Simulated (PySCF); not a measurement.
**C2H5AlFN: core binding energies at several levels of theory**

How much do the core binding energies of C2H5AlFN (`CC#[N+][AlH2-][F]`) depend on the level of theory, and what does each level cost?

The runs use PySCF 2.14.0, with density-fitted response routines of our own; the level of theory stands in each step. All values are computed, except where a source is named. Atoms are numbered from 0 throughout.

### 1 Starting geometry

10 atoms, charge 0, multiplicity 1; geometry from: GFN2-xTB. The atoms were then displaced at random by about 0.01 Å, so the start is not that level's minimum.

Bonds of the start (Å): C0–C1 1.40, C1–N2 1.13, N2–Al3 2.06, Al3–F4 1.66, C0–H5 1.13, C0–H6 1.08, C0–H7 1.09, Al3–H8 1.56, Al3–H9 1.52.

### 2 Geometry optimisation at PBE0-D3(BJ)/def2-SVP

The job: settings as JSON, then the geometry in Å.

```
{"job": {"xc": "PBE0", "basis": "def2-SVP", "d3": "d3bj", "grid": 1, "shake": 0.01, "kind": "geom"}, "charge": 0, "multiplicity": 1}
C     -2.163220     0.047500    -0.150010
C     -0.770360     0.032810    -0.064690
N      0.357260     0.017750     0.000140
Al     2.413410    -0.044080     0.143910
F      2.497710    -1.532980     0.878230
H     -2.532520     1.104740    -0.034070
H     -2.605600    -0.553560     0.628250
H     -2.480510    -0.294980    -1.134570
H      2.606930     1.199300     1.057470
H      2.727330     0.002570    -1.345720
```

The run is started by

```
> OMP_NUM_THREADS=1 python probes_run.py task.json out
```

This one command runs all jobs of the session in turn.

Standard output:

```text
step   0  E = -475.68192769  max force = 0.060262
step   1  E = -475.68794392  max force = 0.005451
step   2  E = -475.68822587  max force = 0.002088
step   3  E = -475.68826290  max force = 0.000882
step   4  E = -475.68827161  max force = 0.000576
step   5  E = -475.68827806  max force = 0.000626
step   6  E = -475.68828097  max force = 0.000561
step   7  E = -475.68828260  max force = 0.000487
step   8  E = -475.68828443  max force = 0.000455
step   9  E = -475.68828594  max force = 0.000321
optimisation converged
```

Wall time 28 s (1 thread of Arm Neoverse V1, shared host); peak memory 0.4 GiB.

The steps of the relaxation:

```
step  energy from step 0 (eV)  largest force component (eV/Å)
   0                   0.0000                          3.0988
   1                  -0.1637                          0.2803
   2                  -0.1714                          0.1074
   3                  -0.1724                          0.0454
   4                  -0.1726                          0.0296
   5                  -0.1728                          0.0322
   6                  -0.1729                          0.0288
   7                  -0.1729                          0.0250
   8                  -0.1730                          0.0234
   9                  -0.1730                          0.0165
```

Close pairs (by a distance rule), those that changed most:

```
  bond  before (Å)  after (Å)  change (Å)
Al3–H9       1.523      1.596      +0.073
 C0–C1       1.396      1.445      +0.050
Al3–H8       1.555      1.596      +0.041
 C0–H5       1.126      1.099      -0.026
Al3–F4       1.662      1.687      +0.025
 C0–H6       1.078      1.100      +0.021
 C1–N2       1.130      1.151      +0.021
N2–Al3       2.062      2.044      -0.018
```

The next job starts from the end point, and lists it.

```
                         at the end point                 value
  point group (found at 0.08 Å tolerance)                    C1
rotational constants (GHz, main isotopes)  12.274, 1.513, 1.388
                        dipole moment (D)                  8.87
```

### 3 X-ray photoelectron lines: SCAN, X2C

The job: settings as JSON, then the geometry in Å.

```
{"job": {"kind": "xps"}, "charge": 0, "multiplicity": 1}
C     -2.188940     0.135243    -0.182581
C     -0.750649     0.056597    -0.067146
N      0.394419    -0.011113     0.026257
Al     2.429150    -0.112933     0.187619
F      2.532556    -1.609756     0.959291
H     -2.530512     1.139297     0.107061
H     -2.651318    -0.608603     0.482208
H     -2.490591    -0.068186    -1.219879
H      2.688443     1.160584     1.113406
H      2.820975    -0.103834    -1.359230
```

Method: delta-SCF UKS SCAN, pcX-2 on the ionised atom, pcseg-1 elsewhere, spin-free X2C.

Standard output:

```text
ground state, core basis on atom 0 (C), 130 functions
  cycle   1  E = -476.62224810  |g| = 6.86e-01
  cycle   2  E = -476.28222868  |g| = 1.52e+00
  cycle   3  E = -476.70567677  |g| = 2.04e-01
  cycle   4  E = -476.71165371  |g| = 1.37e-01
  cycle   5  E = -476.71561863  |g| = 3.56e-02
  cycle   6  E = -476.71588056  |g| = 5.65e-03
  cycle   7  E = -476.71589133  |g| = 1.19e-03
  cycle   8  E = -476.71588984  |g| = 5.09e-04
  cycle   9  E = -476.71589063  |g| = 1.00e-04
  E(ground) = -476.74574358 Eh
hole in C 1s of atom 0
  cycle   1  E = -465.36998402  |g| = 1.50e+00
  cycle   2  E = -450.29399804  |g| = 4.43e+00
  cycle   3  E = -465.41530266  |g| = 1.07e+00
  cycle   4  E = -465.69939187  |g| = 7.27e-01
  cycle   5  E = -465.62361039  |g| = 6.50e-01
  cycle   6  E = -465.91133858  |g| = 1.01e-01
  cycle   7  E = -465.91540853  |g| = 6.76e-02
  cycle   8  E = -465.91812309  |g| = 2.67e-02
  cycle   9  E = -465.91856204  |g| = 4.59e-03
  cycle  10  E = -465.91858084  |g| = 1.91e-03
  cycle  11  E = -465.91859109  |g| = 1.18e-03
  cycle  12  E = -465.91859659  |g| = 5.65e-04
  cycle  13  E = -465.91859766  |g| = 3.09e-04
  E(ion) = -465.94791592 Eh   <S^2> = 0.7688   hole on atom = 1.000   binding energy = 293.824 eV
ground state, core basis on atom 1 (C), 130 functions
  cycle   1  E = -476.72055616  |g| = 5.99e-02
  cycle   2  E = -476.72032954  |g| = 3.93e-02
  cycle   3  E = -476.71999992  |g| = 5.50e-02
  cycle   4  E = -476.72064303  |g| = 1.09e-02
  cycle   5  E = -476.72067289  |g| = 5.77e-04
  cycle   6  E = -476.72067437  |g| = 2.97e-04
  E(ground) = -476.75262980 Eh
hole in C 1s of atom 1
  cycle   1  E = -465.35351398  |g| = 1.50e+00
  cycle   2  E = -460.79605362  |g| = 2.67e+00
  cycle   3  E = -465.44357985  |g| = 9.20e-01
  cycle   4  E = -465.57919869  |g| = 8.46e-01
  cycle   5  E = -465.70412189  |g| = 5.30e-01
  cycle   6  E = -465.89790215  |g| = 1.33e-01
  cycle   7  E = -465.82248643  |g| = 3.21e-01
  cycle   8  E = -465.89818070  |g| = 1.46e-01
  cycle   9  E = -465.91745894  |g| = 4.43e-02
  cycle  10  E = -465.91936495  |g| = 1.58e-02
  cycle  11  E = -465.91959490  |g| = 6.94e-03
  cycle  12  E = -465.91964197  |g| = 3.37e-03
  cycle  13  E = -465.91966303  |g| = 1.36e-03
  cycle  14  E = -465.91966847  |g| = 6.59e-04
  cycle  15  E = -465.91966853  |g| = 3.56e-04
  E(ion) = -465.95047259 Eh   <S^2> = 0.9803   hole on atom = 1.000   binding energy = 293.942 eV
ground state, core basis on atom 2 (N), 130 functions
  cycle   1  E = -476.73217426  |g| = 7.34e-02
  cycle   2  E = -476.73191703  |g| = 4.01e-02
  cycle   3  E = -476.73114428  |g| = 7.17e-02
  cycle   4  E = -476.73224136  |g| = 8.05e-03
  cycle   5  E = -476.73225674  |g| = 1.26e-03
  cycle   6  E = -476.73225572  |g| = 3.56e-04
  E(ground) = -476.76075890 Eh
hole in N 1s of atom 2
  cycle   1  E = -461.07010642  |g| = 1.85e+00
  cycle   2  E = -456.31622447  |g| = 2.83e+00
  cycle   3  E = -460.94579898  |g| = 1.27e+00
  cycle   4  E = -461.66527784  |g| = 4.98e-01
  cycle   5  E = -461.74051157  |g| = 2.41e-01
  cycle   6  E = -461.76338321  |g| = 1.19e-01
  cycle   7  E = -461.77593669  |g| = 4.73e-02
  cycle   8  E = -461.77725281  |g| = 8.87e-03
  cycle   9  E = -461.77731486  |g| = 4.91e-03
  cycle  10  E = -461.77734622  |g| = 5.70e-03
  cycle  11  E = -461.77741873  |g| = 3.46e-03
  cycle  12  E = -461.77745490  |g| = 3.59e-03
  cycle  13  E = -461.77727292  |g| = 4.27e-03
  cycle  14  E = -461.77728070  |g| = 2.03e-03
  cycle  15  E = -461.77718866  |g| = 7.08e-03
  cycle  16  E = -461.77721804  |g| = 5.10e-03
  cycle  17  E = -461.77723053  |g| = 3.85e-03
  cycle  18  E = -461.77724336  |g| = 1.66e-03
  cycle  19  E = -461.77724160  |g| = 1.95e-03
  cycle  20  E = -461.77724257  |g| = 1.51e-03
  cycle  21  E = -461.77724432  |g| = 6.47e-04
  cycle  22  E = -461.77724182  |g| = 1.01e-03
  cycle  23  E = -461.77724394  |g| = 4.00e-04
  E(ion) = -461.80633519 Eh   <S^2> = 0.8294   hole on atom = 1.000   binding energy = 406.931 eV
ground state, core basis on atom 3 (Al), 141 functions
  cycle   1  E = -476.79077095  |g| = 2.44e-01
  cycle   2  E = -476.79094169  |g| = 4.92e-02
  cycle   3  E = -476.79084986  |g| = 4.24e-02
  cycle   4  E = -476.79090886  |g| = 3.34e-02
  cycle   5  E = -476.79116344  |g| = 2.26e-03
  cycle   6  E = -476.79116587  |g| = 5.13e-04
  cycle   7  E = -476.79116382  |g| = 1.72e-04
  E(ground) = -476.78447118 Eh
hole in Al 1s of atom 3
  cycle   1  E = -418.23950709  |g| = 3.97e+00
  cycle   2  E = -418.67399746  |g| = 1.87e+00
  cycle   3  E = -418.90257719  |g| = 8.74e-01
  cycle   4  E = -419.08895506  |g| = 5.62e-01
  cycle   5  E = -419.21380436  |g| = 1.81e-01
  cycle   6  E = -419.22535416  |g| = 5.87e-02
  cycle   7  E = -419.22667542  |g| = 1.59e-02
  cycle   8  E = -419.22679582  |g| = 4.29e-03
  cycle   9  E = -419.22680710  |g| = 9.36e-04
  cycle  10  E = -419.22680704  |g| = 2.85e-04
  E(ion) = -419.22494354 Eh   <S^2> = 0.7518   hole on atom = 1.000   binding energy = 1566.275 eV
hole in Al 2p of atom 3
  cycle   1  E = -473.57843738  |g| = 1.07e+00
  cycle   2  E = -473.61523018  |g| = 8.67e-01
  cycle   3  E = -473.73527245  |g| = 5.09e-01
  cycle   4  E = -473.83623215  |g| = 1.35e-01
  cycle   5  E = -473.84115591  |g| = 9.15e-02
  cycle   6  E = -473.84403394  |g| = 1.80e-02
  cycle   7  E = -473.84417870  |g| = 4.59e-03
  cycle   8  E = -473.84418972  |g| = 1.53e-03
  cycle   9  E = -473.84419019  |g| = 2.63e-04
  E(ion) = -473.84580748 Eh   <S^2> = 0.7512   hole on atom = 1.004   binding energy = 79.965 eV
  2p3/2 = 79.596 eV   2p1/2 = 80.099 eV
ground state, core basis on atom 4 (F), 130 functions
  cycle   1  E = -476.75919741  |g| = 1.21e-01
  cycle   2  E = -476.75863765  |g| = 7.55e-02
  cycle   3  E = -476.75845045  |g| = 7.86e-02
  cycle   4  E = -476.75931373  |g| = 2.41e-02
  cycle   5  E = -476.75944007  |g| = 1.68e-03
  cycle   6  E = -476.75944015  |g| = 1.13e-04
  E(ground) = -476.79276694 Eh
hole in F 1s of atom 4
  cycle   1  E = -450.50177196  |g| = 2.58e+00
  cycle   2  E = -450.57034138  |g| = 2.06e+00
  cycle   3  E = -451.36250785  |g| = 2.92e-01
  cycle   4  E = -451.31283335  |g| = 4.09e-01
  cycle   5  E = -451.38978670  |g| = 2.34e-02
  cycle   6  E = -451.38999663  |g| = 7.75e-03
  cycle   7  E = -451.39002628  |g| = 2.80e-03
  cycle   8  E = -451.39003042  |g| = 8.50e-04
  cycle   9  E = -451.39003088  |g| = 2.59e-04
  E(ion) = -451.43213728 Eh   <S^2> = 0.7566   hole on atom = 1.000   binding energy = 690.098 eV
```

It took 24 s on 1 thread of Arm Neoverse V1, shared host; peak memory 0.47 GiB.

Binding energies by hole, beside the orbital energy of the ground state; the difference holds orbital relaxation and, for a density functional, its self-interaction error:

```
       hole  stands for                       environment  ΔSCF (eV; 2p as the shell's mean)  −ε (eV)   ⟨S²⟩
  C1s on C0          C0      methyl carbon α to a nitrile                             293.82    276.4  0.769
  C1s on C1          C1             nitrilium-type carbon                  293.94 (doubtful)    276.9  0.980
  N1s on N2          N2  donor nitrogen of a Lewis adduct                             406.93    388.0  0.829
Al1s on Al3         Al3     aluminium bonded to F, N, 2 H                            1566.27   1517.2  0.752
Al2p on Al3         Al3     aluminium bonded to F, N, 2 H                              79.76     69.7  0.751
  F1s on F4          F4             fluorine bonded to Al                             690.10    664.1  0.757
```

Doubtful: the ion did not converge, its hole moved, or its ⟨S²⟩ is well above 0.75.

With the spin-orbit splitting: Al3 2p3/2 79.60, 2p1/2 80.10 eV. The table gives each 2p level as the mean over the whole 2p shell (two parts 2p3/2, one part 2p1/2), which differs a little from the single hole in the log.

### 4 Core holes by ΔSCF: B3LYP, X2C

The job, as its differences from that of step 3:

```diff
@@ -1,2 +1,2 @@
-{"job": {"kind": "xps"}, "charge": 0, "multiplicity": 1}
+{"job": {"kind": "xps", "xc": "B3LYP"}, "charge": 0, "multiplicity": 1}
 C     -2.188940     0.135243    -0.182581
```

Level: delta-SCF UKS B3LYP, pcX-2 on the ionised atom, pcseg-1 elsewhere, spin-free X2C.

Standard output:

```text
ground state, core basis on atom 0 (C), 130 functions
  cycle   1  E = -476.75679637  |g| = 6.81e-01
  cycle   2  E = -476.50402565  |g| = 1.37e+00
  cycle   3  E = -476.84606670  |g| = 1.67e-01
  cycle   4  E = -476.85013817  |g| = 9.74e-02
  cycle   5  E = -476.85209586  |g| = 1.82e-02
  cycle   6  E = -476.85216249  |g| = 3.10e-03
  cycle   7  E = -476.85216503  |g| = 3.00e-04
  E(ground) = -476.85149506 Eh
hole in C 1s of atom 0
  cycle   1  E = -465.51018561  |g| = 1.51e+00
  cycle   2  E = -461.26313840  |g| = 2.79e+00
  cycle   3  E = -465.63271692  |g| = 8.51e-01
  cycle   4  E = -465.85895362  |g| = 6.64e-01
  cycle   5  E = -466.03783234  |g| = 1.39e-01
  cycle   6  E = -466.04708555  |g| = 8.08e-02
  cycle   7  E = -466.04984877  |g| = 1.73e-02
  cycle   8  E = -466.04994584  |g| = 8.69e-03
  cycle   9  E = -466.04997980  |g| = 1.41e-03
  cycle  10  E = -466.04998269  |g| = 4.56e-04
  E(ion) = -466.04932961 Eh   <S^2> = 0.7588   hole on atom = 1.000   binding energy = 293.942 eV
ground state, core basis on atom 1 (C), 130 functions
  cycle   1  E = -476.85749282  |g| = 4.61e-02
  cycle   2  E = -476.85729547  |g| = 3.74e-02
  cycle   3  E = -476.85733120  |g| = 3.53e-02
  cycle   4  E = -476.85758476  |g| = 6.46e-03
  cycle   5  E = -476.85759412  |g| = 5.57e-04
  cycle   6  E = -476.85759444  |g| = 1.67e-04
  E(ground) = -476.85711861 Eh
hole in C 1s of atom 1
  cycle   1  E = -465.49093909  |g| = 1.51e+00
  cycle   2  E = -461.06802500  |g| = 2.63e+00
  cycle   3  E = -465.64889295  |g| = 8.22e-01
  cycle   4  E = -465.80068908  |g| = 7.29e-01
  cycle   5  E = -466.00777829  |g| = 2.55e-01
  cycle   6  E = -466.04059251  |g| = 4.60e-02
  cycle   7  E = -466.04128177  |g| = 3.06e-02
  cycle   8  E = -466.04172306  |g| = 1.26e-02
  cycle   9  E = -466.04191721  |g| = 4.79e-03
  cycle  10  E = -466.04209134  |g| = 4.37e-03
  cycle  11  E = -466.04215053  |g| = 3.09e-03
  cycle  12  E = -466.04215905  |g| = 8.22e-04
  cycle  13  E = -466.04215917  |g| = 1.81e-04
  E(ion) = -466.04173098 Eh   <S^2> = 0.8977   hole on atom = 1.000   binding energy = 294.302 eV
ground state, core basis on atom 2 (N), 130 functions
  cycle   1  E = -476.86630833  |g| = 6.08e-02
  cycle   2  E = -476.86505408  |g| = 8.46e-02
  cycle   3  E = -476.86628595  |g| = 3.52e-02
  cycle   4  E = -476.86654451  |g| = 1.97e-03
  cycle   5  E = -476.86654470  |g| = 4.03e-04
  E(ground) = -476.86614762 Eh
hole in N 1s of atom 2
  cycle   1  E = -461.21152230  |g| = 1.86e+00
  cycle   2  E = -459.01725694  |g| = 2.49e+00
  cycle   3  E = -461.63478980  |g| = 6.76e-01
  cycle   4  E = -461.78433541  |g| = 5.67e-01
  cycle   5  E = -461.90165990  |g| = 1.11e-01
  cycle   6  E = -461.90546569  |g| = 4.15e-02
  cycle   7  E = -461.90712959  |g| = 1.07e-02
  cycle   8  E = -461.90717764  |g| = 5.84e-03
  cycle   9  E = -461.90719782  |g| = 1.89e-03
  cycle  10  E = -461.90720585  |g| = 9.51e-04
  cycle  11  E = -461.90720779  |g| = 4.13e-04
  E(ion) = -461.90693543 Eh   <S^2> = 0.7707   hole on atom = 1.000   binding energy = 407.061 eV
ground state, core basis on atom 3 (Al), 141 functions
  cycle   1  E = -476.90048120  |g| = 1.44e-01
  cycle   2  E = -476.90002629  |g| = 7.23e-02
  cycle   3  E = -476.89895917  |g| = 9.66e-02
  cycle   4  E = -476.90090584  |g| = 1.56e-02
  cycle   5  E = -476.90095065  |g| = 1.37e-03
  cycle   6  E = -476.90095039  |g| = 2.97e-04
  E(ground) = -476.90038034 Eh
hole in Al 1s of atom 3
  cycle   1  E = -418.37832417  |g| = 4.02e+00
  cycle   2  E = -418.89847970  |g| = 1.81e+00
  cycle   3  E = -419.20129135  |g| = 6.72e-01
  cycle   4  E = -419.28112872  |g| = 4.96e-01
  cycle   5  E = -419.37555499  |g| = 1.14e-01
  cycle   6  E = -419.38027447  |g| = 3.23e-02
  cycle   7  E = -419.38067828  |g| = 6.52e-03
  cycle   8  E = -419.38069915  |g| = 1.46e-03
  cycle   9  E = -419.38070073  |g| = 2.16e-04
  E(ion) = -419.38015635 Eh   <S^2> = 0.7516   hole on atom = 1.000   binding energy = 1565.205 eV
hole in Al 2p of atom 3
  cycle   1  E = -473.69711069  |g| = 1.08e+00
  cycle   2  E = -473.78312620  |g| = 7.92e-01
  cycle   3  E = -473.90199393  |g| = 3.84e-01
  cycle   4  E = -473.95710481  |g| = 9.93e-02
  cycle   5  E = -473.96007371  |g| = 5.78e-02
  cycle   6  E = -473.96124119  |g| = 8.02e-03
  cycle   7  E = -473.96127255  |g| = 1.43e-03
  cycle   8  E = -473.96127291  |g| = 3.72e-04
  E(ion) = -473.96073218 Eh   <S^2> = 0.7511   hole on atom = 1.003   binding energy = 79.992 eV
  2p3/2 = 79.747 eV   2p1/2 = 80.185 eV
ground state, core basis on atom 4 (F), 130 functions
  cycle   1  E = -476.90348974  |g| = 8.03e-02
  cycle   2  E = -476.90339786  |g| = 3.22e-02
  cycle   3  E = -476.90309022  |g| = 5.02e-02
  cycle   4  E = -476.90357240  |g| = 9.08e-03
  cycle   5  E = -476.90358752  |g| = 1.52e-03
  cycle   6  E = -476.90358801  |g| = 5.99e-05
  E(ground) = -476.90336359 Eh
hole in F 1s of atom 4
  cycle   1  E = -450.65480342  |g| = 2.60e+00
  cycle   2  E = -450.77820127  |g| = 2.04e+00
  cycle   3  E = -451.53681394  |g| = 2.40e-01
  cycle   4  E = -451.52146777  |g| = 2.67e-01
  cycle   5  E = -451.55200937  |g| = 9.42e-03
  cycle   6  E = -451.55204451  |g| = 3.10e-03
  cycle   7  E = -451.55205001  |g| = 8.11e-04
  cycle   8  E = -451.55205000  |g| = 2.25e-04
  E(ion) = -451.55202150 Eh   <S^2> = 0.7543   hole on atom = 1.000   binding energy = 689.845 eV
```

It took 27 s on 1 thread of Arm Neoverse V1, shared host; peak memory 0.54 GiB.

Binding energies by hole, beside the orbital energy of the ground state; the difference holds orbital relaxation and, for a density functional, its self-interaction error:

```
       hole  stands for                       environment  ΔSCF (eV; 2p as the shell's mean)  −ε (eV)   ⟨S²⟩
  C1s on C0          C0      methyl carbon α to a nitrile                             293.94    279.7  0.759
  C1s on C1          C1             nitrilium-type carbon                  294.30 (doubtful)    280.4  0.898
  N1s on N2          N2  donor nitrogen of a Lewis adduct                             407.06    391.8  0.771
Al1s on Al3         Al3     aluminium bonded to F, N, 2 H                            1565.21   1526.3  0.752
Al2p on Al3         Al3     aluminium bonded to F, N, 2 H                              79.89     71.8  0.751
  F1s on F4          F4             fluorine bonded to Al                             689.85    669.6  0.754
```

Doubtful: the ion did not converge, its hole moved, or its ⟨S²⟩ is well above 0.75.

With the spin-orbit splitting: Al3 2p3/2 79.75, 2p1/2 80.19 eV. The table gives each 2p level as the mean over the whole 2p shell (two parts 2p3/2, one part 2p1/2), which differs a little from the single hole in the log.

[end of part 1 of 4]
